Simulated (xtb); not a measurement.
**C5H7 (SMILES C=[C]CC=C) at GFN0-xTB**

Aim: the electronic atomisation energy of C5H7 at GFN0-xTB, from 3 runs. 

The calculation is run with xtb 6.7.1.

4 further runs of the same task are left out: 4 set aside as unsound or not needed.

## Step 1: Starting point

C5H7 has 12 atoms, charge 0, and is taken as a doublet. SMILES: `C=[C]CC=C`. Geometry: relaxed at GFN2-xTB. This is one conformer, not always the lowest.

Bond lengths: C1–C2 1.293 Å, C2–C3 1.463 Å, C3–C4 1.501 Å, C4–C5 1.319 Å, C1–H6 1.094 Å, C1–H7 1.080 Å, C3–H8 1.097 Å, C3–H9 1.101 Å, C4–H10 1.082 Å, C5–H11 1.078 Å, C5–H12 1.077 Å. Some angles: C1–C2–C3 141.4°, C2–C3–C4 110.5°, C3–C4–C5 124.1°, C2–C1–H6 123.8°, C2–C1–H7 122.2°, C2–C3–H8 109.0°, C2–C3–H9 110.5°, C4–C3–H8 109.2°, C4–C3–H9 109.9°, C3–C4–H10 115.2°.

## Step 2: Energy and gradient at GFN0-xTB

Contents of geom.xyz:

```xyz
12
C5H7
C     -0.54633     2.14263     0.74952
C     -0.41102     0.88325     1.01155
C      0.44149    -0.26468     0.70084
C     -0.24317    -1.17851    -0.27347
C      0.23332    -1.47866    -1.46586
H      0.12412     2.70348     0.09225
H     -1.34429     2.73560     1.17238
H      0.64989    -0.81594     1.62602
H      1.40464     0.07070     0.28654
H     -1.19018    -1.58089     0.06048
H      1.17143    -1.08212    -1.81986
H     -0.28990    -2.13485    -2.14041
```

The run is started by

```bash
$ xtb geom.xyz --gfn 0 -c 0 -u 1 --grad > run.log 2> xtb.err
```

The log of the run:

```text
* xtb version 6.7.1
[...]
          :  # basis functions                  34          :
[...]
          :  # electrons                        27          :
[...]
 Zeroth order Hamiltonian       ...        0 min,  0.000 sec ( 13.168%)
[...]
         ::                     SUMMARY                     ::
         :::::::::::::::::::::::::::::::::::::::::::::::::::::
         :: total energy             -14.320412024996 Eh    ::
         :: gradient norm              0.016265043862 Eh/a0 ::
         :: HOMO-LUMO gap              2.799239228329 eV    ::
         ::.................................................::
         :: H0 energy                -14.578232036675 Eh    ::
         :: repulsion energy           0.281926531953 Eh    ::
         :: electrostat energy        -0.021209622818 Eh    ::
         :: -> Gsolv                   0.000000000000 Eh    ::
         ::    -> Gsasa                0.000000000000 Eh    ::
         ::    -> Gshift               0.000000000000 Eh    ::
         :: dispersion energy         -0.002896897457 Eh    ::
         :: short-range corr.          0.000000000000 Eh    ::
         :: add. restraining           0.000000000000 Eh    ::
         :: total charge              -0.000000000000 e     ::
         :::::::::::::::::::::::::::::::::::::::::::::::::::::
[...]
        14        1.0000           -0.3599998              -9.7961 (HOMO)
        15                         -0.2571296              -6.9969 (LUMO)
[...]
          | TOTAL ENERGY              -14.320412024996 Eh   |
          | GRADIENT NORM               0.016265043862 Eh/α |
          | HOMO-LUMO GAP               2.799239228329 eV   |
           -------------------------------------------------
[...]
```

Standard error:

```text
normal termination of xtb
```

Wall time 0.042 s (1 thread of Intel Xeon Platinum 8259CL at 2.50GHz (Skylake/Cascade Lake), shared host).

## Step 3: The C atom: a single-point energy at GFN0-xTB

Contents of input.inp:

```
$chrg 0
$spin 2
$end
```

Contents of coord:

```
$coord
      0.000000000000      0.000000000000      0.000000000000  c
$end
```

Run the same way, it converges to -1.87986 Eh (log not shown).

## Step 4: The H atom: a single-point energy at GFN0-xTB

Contents of xcontrol:

```
$chrg 0
$spin 1
$end
```

Contents of coord:

```
$coord angs
     0.0000000     0.0000000     0.0000000  H
$end
```

The run is started by

```bash
$ xtb coord --json -I xcontrol --gfn0 > run.log 2> xtb.err
```

The log of the run:

```text
* xtb version 6.7.1
[...]
          :  # basis functions                   2          :
[...]
          :  # electrons                         1          :
[...]
 Zeroth order Hamiltonian       ...        0 min,  0.000 sec ( 20.842%)
[...]
         ::                     SUMMARY                     ::
         :::::::::::::::::::::::::::::::::::::::::::::::::::::
         :: total energy              -0.438138811313 Eh    ::
         :: gradient norm              0.000000000000 Eh/a0 ::
         :: HOMO-LUMO gap              9.116254400000 eV    ::
         ::.................................................::
         :: H0 energy                 -0.438138811313 Eh    ::
         :: repulsion energy           0.000000000000 Eh    ::
         :: electrostat energy        -0.000000000000 Eh    ::
         :: -> Gsolv                   0.000000000000 Eh    ::
         ::    -> Gsasa                0.000000000000 Eh    ::
         ::    -> Gshift               0.000000000000 Eh    ::
         :: dispersion energy          0.000000000000 Eh    ::
         :: short-range corr.          0.000000000000 Eh    ::
         :: add. restraining           0.000000000000 Eh    ::
         :: total charge              -0.000000000000 e     ::
         :::::::::::::::::::::::::::::::::::::::::::::::::::::
[...]
         1        1.0000           -0.4381388             -11.9224 (HOMO)
         2                         -0.1031226              -2.8061 (LUMO)
[...]
          | TOTAL ENERGY               -0.438138811313 Eh   |
          | GRADIENT NORM               0.000000000000 Eh/α |
          | HOMO-LUMO GAP               9.116254400000 eV   |
           -------------------------------------------------
[...]
```

Standard error:

```text
normal termination of xtb
```

Run time: 0.034 s. Hardware: 1 thread of Intel Xeon Platinum 8259CL at 2.50GHz (Skylake/Cascade Lake), shared host.

## Step 5: Outcome

At GFN0-xTB:

| quantity | value |
| --- | --- |
| molecule: total energy | -14.32041 Eh |
| molecule: dipole moment | 0.78 D |
| molecule: HOMO energy (partly filled) | -9.80 eV |
| molecule: LUMO energy | -7.00 eV |
| molecule: dispersion energy | -7.61 kJ/mol |
| molecule: largest force on an atom | 0.400 eV/Å |
| molecule: mean polarisability (D4 model) | 60.0 bohr³ |
| C atom: total energy | -1.87986 Eh |
| C atom: dipole moment | 0.00 D |
| C atom: HOMO energy (partly filled) | -9.80 eV |
| C atom: LUMO energy | -9.80 eV |
| C atom: mean polarisability (D4 model) | 12.3 bohr³ |
| H atom: total energy | -0.43814 Eh |
| H atom: dipole moment | 0.00 D |
| H atom: HOMO energy (partly filled) | -11.92 eV |
| H atom: mean polarisability (D4 model) | 5.0 bohr³ |
| electronic atomisation energy | 50.454 eV |

The method runs without spin polarisation, so open shells lack the exchange term that lowers high spin: such energies come out too high. The largest force (molecule) is 0.40 eV/Å: the shape isn't a stationary point for this species at this level. Taking the molecule apart into free atoms costs 50.45 eV (4868 kJ/mol), before zero-point energy and without spin-orbit coupling. Tight-binding and semi-empirical models aren't fitted to free atoms, so this value can be far from the true one.
